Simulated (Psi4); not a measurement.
# C2H5AlBN (SMILES B[C]1=C[NH][AlH]1): a chain of runs, part 2 of 2

Psi4 1.11. The steps go on from the part before.

## Step 5: C2H4AlBN: a structure relaxation at UBP86/def2-SVP (density fitting) (run 15)

input.dat

```
memory 1600 MB

molecule geom {
  0 2
  B
  C 1 R2
  C 2 R3 1 A3
  N 3 R4 2 A4 1 D4
  Al 4 R5 3 A5 2 D5
  H 1 R6 2 A6 3 D6
  H 3 R7 4 A7 5 D7
  H 4 R8 3 A8 7 D8
  H 5 R9 4 A9 8 D9

  R2 = 1.491719
  R3 = 1.390772
  A3 = 123.9512
  R4 = 1.360248
  A4 = 115.04682
  D4 = -179.99962
  R5 = 1.853401
  A5 = 86.10245
  D5 = 0.00475
  R6 = 1.20085
  A6 = 122.53643
  D6 = 179.99634
  R7 = 1.094257
  A7 = 120.29293
  D7 = 179.9984
  R8 = 1.004134
  A8 = 120.54065
  D8 = -0.00773
  R9 = 1.580602
  A9 = 129.58306
  D9 = 0.00379
  units angstrom
  symmetry c1
}

set reference uks
set geom_maxiter 50

optimize("bp86/def2-SVP")
```

Launch:

```
$ psi4 -i input.dat -o output.dat -n 1
```

output.dat:

```text
Psi4 1.11 release

gradient() will perform analytic gradient computation.

   => Loading Basis Set <=

    Name: DEF2-SVP
    Role: ORBITAL
    Keyword: BASIS

         ---------------------------------------------------------
                                   SCF
                              UKS Reference
                        1 Threads,   1525 MiB Core
         ---------------------------------------------------------

  ==> Geometry <==

    Molecular point group: c1
    Full point group: C1

    Geometry (in Angstrom), charge = 0, multiplicity = 2:

       Center              X                  Y                   Z               Mass
    ------------   -----------------  -----------------  -----------------  -----------------
         B            0.000062648976     0.056246993618    -2.396813842873    11.009305360000
         C            0.000062648976     0.056246993618    -0.905094842873    12.000000000000
         C            0.000062648976    -1.097417222493    -0.128367327943    12.000000000000
[... 5 lines of this table left out ...]
         H           -0.000373105994     2.172500836012     1.769532616877     1.007825032230

  Running in c1 symmetry.

  Rotational constants: A =      0.27429  B =      0.13189  C =      0.08907 [cm^-1]
  Rotational constants: A =   8222.99851  B =   3954.07164  C =   2670.12712 [MHz]
  Nuclear repulsion =  171.921257500691524

  Charge       = 0
  Multiplicity = 2
  Electrons    = 41
  Nalpha       = 21
  Nbeta        = 20

  ==> Algorithm <==

  SCF Algorithm Type is DF.
  DIIS enabled.
  MOM disabled.
  Fractional occupation disabled.
  Guess Type is SAD.
  Energy threshold   = 1.00e-08
  Density threshold  = 1.00e-08
  Integral threshold = 1.00e-12

  ==> Primary Basis <==

  Basis Set: DEF2-SVP
    Blend: DEF2-SVP
    Number of shells: 44
    Number of basis functions: 94
    Number of Cartesian functions: 99
    Spherical Harmonics?: true
    Max angular momentum: 2

  ==> DFT Potential <==

   => LibXC <=

    Version 7.1.2

   => Composite Functional: BP86 <=

    BP86 GGA Exchange-Correlation Functional

    Deriv               =              1
    GGA                 =           TRUE
    Meta                =          FALSE

    Exchange Hybrid     =          FALSE
    MP2 Hybrid          =          FALSE

   => Exchange Functionals <=

    1.0000     XC_GGA_X_B88

   => Correlation Functionals <=

    1.0000     XC_GGA_C_P86

   => LibXC Density Thresholds  <==

    XC_GGA_C_P86:  1.00E-15
    XC_GGA_X_B88:  1.00E-15

   => Molecular Quadrature <=

    Radial Scheme          =       TREUTLER
    Pruning Scheme         =           NONE
    Nuclear Scheme         =       TREUTLER

    Blocking Scheme        =         OCTREE
    BS radius alpha        =              1
    Pruning alpha          =              1
    Radial Points          =             75
    Spherical Points       =            302
    Total Points           =         194076
    Total Blocks           =           1498
    Max Points             =            256
    Max Functions          =             93
    Weights Tolerance      =       1.00E-15

   => Loading Basis Set <=

    Name: (DEF2-SVP AUX)
    Role: JKFIT
    Keyword: DF_BASIS_SCF

  ==> Integral Setup <==

  DFHelper Memory: AOs need 0.036 GiB; user supplied 0.698 GiB.
  SCF_SUBTYPE=INCORE selected. In-core MEM_DF algorithm will be used.
  Using in-core AOs.

  ==> MemDFJK: Density-Fitted J/K Matrices <==

    J tasked:                   Yes
    K tasked:                    No
    wK tasked:                   No
    Memory [MiB]:               715
    Algorithm:                 Core
    Schwarz Cutoff:           1E-12
    Mask sparsity (%):       2.2182
    Fitting Condition:        1E-10

   => Auxiliary Basis Set <=

  Basis Set: (DEF2-SVP AUX)
    Blend: DEF2-UNIVERSAL-JKFIT
    Number of shells: 162
    Number of basis functions: 502
    Number of Cartesian functions: 595
    Spherical Harmonics?: true
    Max angular momentum: 4

  Cached 100.0% of DFT collocation blocks in 0.419 [GiB].

  Minimum eigenvalue in the overlap matrix is 2.2601894051E-03.
  Reciprocal condition number of the overlap matrix is 3.8070798059E-04.
    Using symmetric orthogonalization.

  ==> Pre-Iterations <==

  SCF Guess: Superposition of Atomic Densities via on-the-fly atomic UHF (no occupation information).

   -------------------------
    Irrep   Nso     Nmo
   -------------------------
     A         94      94
   -------------------------
    Total      94      94
   -------------------------

  ==> Iterations <==

                           Total Energy        Delta E     RMS |[F,P]|

[... 1 line left out ...]
   @DF-UKS iter   1:  -399.51672519483265    4.38092e-01   1.24037e-02 ADIIS/DIIS
[... 1 line left out ...]
   @DF-UKS iter   3:  -400.05517621107305   -7.12841e+00   6.26992e-03 ADIIS/DIIS
[... 1 line left out ...]
   @DF-UKS iter   5:  -400.29780769569930   -1.20023e+00   3.42162e-03 ADIIS/DIIS
[... 1 line left out ...]
   @DF-UKS iter   7:  -400.36518719695528   -2.77184e-02   7.82193e-04 ADIIS/DIIS
[... 1 line left out ...]
   @DF-UKS iter   9:  -400.36999993374155   -8.07998e-04   1.26362e-04 ADIIS/DIIS
[... 1 line left out ...]
   @DF-UKS iter  11:  -400.37011752678370   -5.83143e-06   6.78603e-06 DIIS
[... 1 line left out ...]
   @DF-UKS iter  13:  -400.37011788401969   -3.17712e-08   5.13096e-07 DIIS
[... 1 line left out ...]
   @DF-UKS iter  15:  -400.37011788674909   -2.21121e-10   3.20247e-08 DIIS
[... 1 line left out ...]
   @DF-UKS iter  17:  -400.37011788675818   -1.30740e-12   1.30464e-08 DIIS
[... 1 line left out ...]
  Energy and wave function converged.
[... 9 lines left out ...]
   @S^2 Expected:                7.500000000E-01
[... 1 line left out ...]
   @S   Expected:                5.000000000E-01
[... 42 lines left out ...]
    Final Occupation by Irrep:
[... 10 lines left out ...]
    Nuclear Repulsion Energy =            171.9212575006915245
[... 1 line left out ...]
    Two-Electron Energy =                 359.8102871813907200
[... 1 line left out ...]
    Empirical Dispersion Energy =           0.0000000000000000
[... 1 line left out ...]
    Total Energy =                       -400.3701178867592034
[... 24 lines left out ...]
 Dipole Y            :          1.0992493           -1.4085910           -0.3093417
[... 74 lines left out ...]
    Weights Tolerance      =       1.00E-15
[... 34 lines left out ...]
  @DF-UKS Final Energy:  -400.38560547024633
[... 4 lines left out ...]
    One-Electron Energy =                -885.1562831262694999
[... 1 line left out ...]
    DFT Exchange-Correlation Energy =     -41.8621927473112763
[... 1 line left out ...]
    VV10 Nonlocal Energy =                  0.0000000000000000
[... 24 lines left out ...]
 Dipole X            :          0.6916616           -0.7949308           -0.1032693
[... 1 line left out ...]
 Dipole Z            :         -1.4799996            1.7543692            0.2743696
[... 2 lines left out ...]
 ------------------------------------------------------------------------------------

	total time  =          6 seconds =       0.10 minutes

         ------------------------------------------------------------
                                   SCF GRAD
         ------------------------------------------------------------

  ==> Geometry <==

    Molecular point group: c1
    Full point group: C1

    Geometry (in Angstrom), charge = 0, multiplicity = 2:

       Center              X                  Y                   Z               Mass
    ------------   -----------------  -----------------  -----------------  -----------------
         B            0.207920646388    -0.419125715213    -2.275735871444    11.009305360000
         C            0.207920646388    -0.419125715213    -0.871298655947    12.000000000000
         C            0.207920646388    -1.174185136005     0.325011399918    12.000000000000
[... 5 lines of this table left out ...]
         H           -1.075812768832     2.416602518109     0.779927081500     1.007825032230

  Nuclear repulsion =  169.378993655360318

   => Molecular Quadrature <=

    Radial Scheme          =       TREUTLER
    Pruning Scheme         =           NONE
    Nuclear Scheme         =       TREUTLER

    Blocking Scheme        =         OCTREE
    BS radius alpha        =              1
    Pruning alpha          =              1
    Radial Points          =             75
    Spherical Points       =            302
    Total Points           =         194243
    Total Blocks           =           1528
    Max Points             =            256
    Max Functions          =             93
    Weights Tolerance      =       1.00E-15

  -Total Gradient:
     Atom            X                  Y                   Z
    ------   -----------------  -----------------  -----------------
       1       -0.000011601321    -0.003112017489    -0.020664452652
       2       -0.001654833114     0.000925967914     0.023986371882
       3        0.008914611687     0.005823365967     0.003570326071
[... 5 lines of this table left out ...]
       9        0.004725086939     0.002153640820     0.003150748758

	total time  =          2 seconds =       0.03 minutes

    			-----------------------------------------

    			 OPTKING 3.0: for geometry optimizations

    			        with contributions from

    			-----------------------------------------

	                            ===> Fragment 1 <==

	 Z (Atomic Numbers)          Masses                          Geom
	       5.000000            11.009305          0.39291308 -0.79203281 -4.30051753
	       6.000000            12.000000          0.39291308 -0.79203281 -1.64651583
	       6.000000            12.000000          0.39291308 -2.21888833  0.61418253
[... 5 lines of this table left out ...]
	       1.000000             1.007825         -2.03299150  4.56671691  1.47384858

	 - Coordinate -           - BOHR/RAD -       - ANG/DEG -
	 R(1,2)           =         2.654002           1.404437
	 R(1,6)           =         2.247592           1.189375
	 R(2,3)           =         2.673326           1.414663
[... 52 lines of this table left out ...]
	 l(5,3,7)         =         3.141593         180.000000

	        --- Internal Coordinate Step in ANG or DEG, aJ/ANG or AJ/DEG ---
	-------------------------------------------------------------------------------
	           Coordinate      Previous         Force          Change          New
	           ----------      --------        ------          ------        ------
	               R(1,2)       1.40444       -0.15161        0.00001       1.40445
	               R(1,6)       1.18937        0.01859        0.00000       1.18938
	               R(2,3)       1.41466        0.05548        0.00000       1.41466
[... 52 lines of this table left out ...]
	             l(5,3,7)     180.00000       -0.00008        0.00025     180.00025
	-------------------------------------------------------------------------------

	                                 ==> Convergence Check <==

	Measures of convergence in internal coordinates in au.

	Criteria marked as inactive (o), active & met (*), and active & unmet ( ).

	----------------------------------------------------------------------------------------------
	   Step    Total Energy     Delta E     Max Force     RMS Force      Max Disp      RMS Disp
	----------------------------------------------------------------------------------------------
	  Convergence Criteria     1.00e-06 *    3.00e-04 *             o    1.20e-03 *             o
	----------------------------------------------------------------------------------------------
	    36    -400.38560547    8.29e-07 *    1.84e-02      3.52e-03 o    2.71e-05 *    8.55e-06 o  ~
	----------------------------------------------------------------------------------------------

Next Geometry in Ang
	Fragment 1 (Ang)

	    B   0.2079233678  -0.4191326250  -2.2757483755
	    C   0.2079211081  -0.4191253185  -0.8713000000
	    C   0.2079196594  -1.1741777034   0.3250156530
[... 5 lines of this table left out ...]
	    H  -1.0758177259   2.4166061528   0.7799499357

    Structure for next step:
    Molecular point group: c1
    Full point group: C1

    Geometry (in Angstrom), charge = 0, multiplicity = 2:

    B
    C             1          R2
    C             2          R3      1          A3
    N             3          R4      2          A4      1          D4
    AL            4          R5      3          A5      2          D5
    H             1          R6      2          A6      3          D6
    H             3          R7      4          A7      5          D7
    H             4          R8      3          A8      7          D8
    H             5          R9      4          A9      8          D9

    A3        =  147.7417065298
    A4        =  112.6050889473
    A5        =   92.9015013217
    A6        =  172.0395425273
    A7        =  122.6971472457
    A8        =  118.1209266506
    A9        =  125.0631084832
    D4        = -163.7560833921
    D5        =   -6.4172940234
    D6        =  161.8909821143
    D7        =  179.6812909706
    D8        =    0.8732875728
    D9        =  -30.3731566800
    R2        =    1.4044483755
    R3        =    1.4146643579
    R4        =    1.3570856221
    R5        =    1.8520568286
    R6        =    1.1893762049
    R7        =    1.1037412174
    R8        =    1.0137373472
    R9        =    1.6009180341

PsiException: Could not converge geometry optimization in 50 iterations.

psi4.driver.p4util.exceptions.OptimizationConvergenceError: Could not converge geometry optimization in 50 iterations.

Printing out the relevant lines from the Psithon --> Python processed input file:
      symmetry c1
    ""","geom")
    core.IO.set_default_namespace("geom")
    core.set_global_option("REFERENCE", "uks")
    core.set_global_option("GEOM_MAXITER", 50)
--> optimize("bp86/def2-SVP")

!-------------------------------------------------------------!
!                                                             !
!  Could not converge geometry optimization in 50 iterations. !
!                                                             !
!-------------------------------------------------------------!

    Psi4 run time: 0:08:18.28

[set-up sections that repeat, and orbital energies of the middle runs, are left out above]
```

It took 8.3 min on 1 thread of AMD EPYC 7R43 (Zen 3), shared host; peak memory 0.76 GiB.

No converged result was reached.

## Step 6: All runs side by side

```csv
run,level,task,start,partner,energy (Eh),dipole moment (D),HOMO energy (eV),LUMO energy (eV),wall time
1,BP86/def2-SVP (density fitting),energy,–,base,-401.037045,4.31,-5.36,-2.48,9 s
2,BP86/def2-SVP (density fitting),energy,–,B1–H6 1.03 Å,-401.015039,4.16,-5.31,-2.44,8.7 s
3,BP86/def2-SVP (density fitting),energy,–,B1–H6 1.39 Å,-401.029795,4.54,-5.43,-2.53,8.7 s
4,BP86/def2-SVP (density fitting),energy,–,B1–H6 1.57 Å,-401.011219,4.82,-5.51,-2.60,9 s
5,UBP86/def2-SVP (density fitting),energy,stable UHF solution,B1–H6 1.57 Å,-401.011219,4.82,-5.51,-2.60,16 s
6,BP86/def2-SVP (density fitting),energy,–,B1–H6 1.81 Å,-400.982066,5.28,-5.52,-2.69,8.7 s
7,UBP86/def2-SVP (density fitting),energy,stable UHF solution,B1–H6 1.81 Å,-400.982066,5.28,-5.52,-2.69,16 s
8,BP86/def2-SVP (density fitting),energy,–,B1–H6 2.17 Å,-400.941837,6.05,-5.03,-2.83,8.7 s
9,UBP86/def2-SVP (density fitting),energy,stable UHF solution,B1–H6 2.17 Å,-400.941837,6.05,-5.03,-2.83,22 s
10,BP86/def2-SVP (density fitting),energy,–,B1–H6 2.65 Å,-400.901711,7.04,-4.52,-2.99,9.6 s
11,UBP86/def2-SVP (density fitting),energy,stable UHF solution,B1–H6 2.65 Å,-400.902006,6.82,-4.41,-2.98,22 s
12,UBP86/def2-SVP (density fitting),energy,stable UHF solution,B1–H6 3.62 Å,-400.875349,5.93,-3.94,-2.85,16 s
13,UBP86/def2-SVP (density fitting),energy,–,fragment,-0.499197,0.00,-7.53,–,1.8 s
14,UBP86/def2-SVP (density fitting),energy,–,fragment,-400.370118,4.43,-3.47,-2.59,13 s
15,UBP86/def2-SVP (density fitting),optimise,–,fragment,not converged,–,–,–,8.3 min
```

## Step 7: Outcome

The summary covers parts 1 to 2.

| quantity | value |
| --- | --- |
| C2H4AlBN, run 14: total energy | -400.37012 Eh |
| C2H4AlBN, run 14: dipole moment | 4.43 D |
| C2H4AlBN, run 14: HOMO energy (highest over α and β) | -3.47 eV |
| C2H4AlBN, run 14: LUMO energy (lowest over α and β) | -2.59 eV |
| C2H4AlBN, run 14: ⟨S²⟩ | 0.755 |
| interaction energy of the rigid parts H and C2H4AlBN (parts in their own basis; closest atoms 1.21 Å apart) | -4.564 eV |
| energy change with the B1–H6 bond stretched from 1.207 to 2.172 Å | 2.591 eV |
| energy change with the B1–H6 bond stretched from 1.207 to 2.654 Å | 3.683 eV |
| energy change with the B1–H6 bond stretched from 1.207 to 1.569 Å | 0.703 eV |
| energy change with the B1–H6 bond stretched from 1.207 to 3.620 Å | 4.400 eV |
| energy change with the B1–H6 bond stretched from 1.207 to 1.810 Å | 1.496 eV |
| energy change with the B1–H6 bond stretched from 1.207 to 1.388 Å | 0.197 eV |
| energy change with the B1–H6 bond shortened from 1.207 to 1.026 Å | 0.599 eV |

In words: The interaction energy of the rigid parts H and C2H4AlBN (parts in their own basis; closest atoms 1.21 Å apart) is −4.56 eV (−440 kJ/mol): the parts attract. Without counterpoise this holds the superposition error of the basis. With the B1–H6 bond stretched from 1.207 to 2.172 Å the energy rises by 2.59 eV (250 kJ/mol). The first shape isn't relaxed at this level, so the change isn't measured from a minimum. With the B1–H6 bond stretched from 1.207 to 2.654 Å the energy rises by 3.68 eV (85 kcal/mol). With the B1–H6 bond stretched from 1.207 to 1.569 Å the energy rises by 0.70 eV (16.2 kcal/mol). With the B1–H6 bond stretched from 1.207 to 3.620 Å the energy rises by 4.40 eV (101 kcal/mol). With the B1–H6 bond stretched from 1.207 to 1.810 Å the energy rises by 1.50 eV (144 kJ/mol). Spin contamination of the reference: run 12 ⟨S²⟩ = 0.82, run 11 ⟨S²⟩ = 0.15. Where it is this large, the reference is a mixture of spin states, and values that rest on it are in doubt. All runs together took 11 min, the longest 8.3 min. 1 of the 15 runs did not end normally.
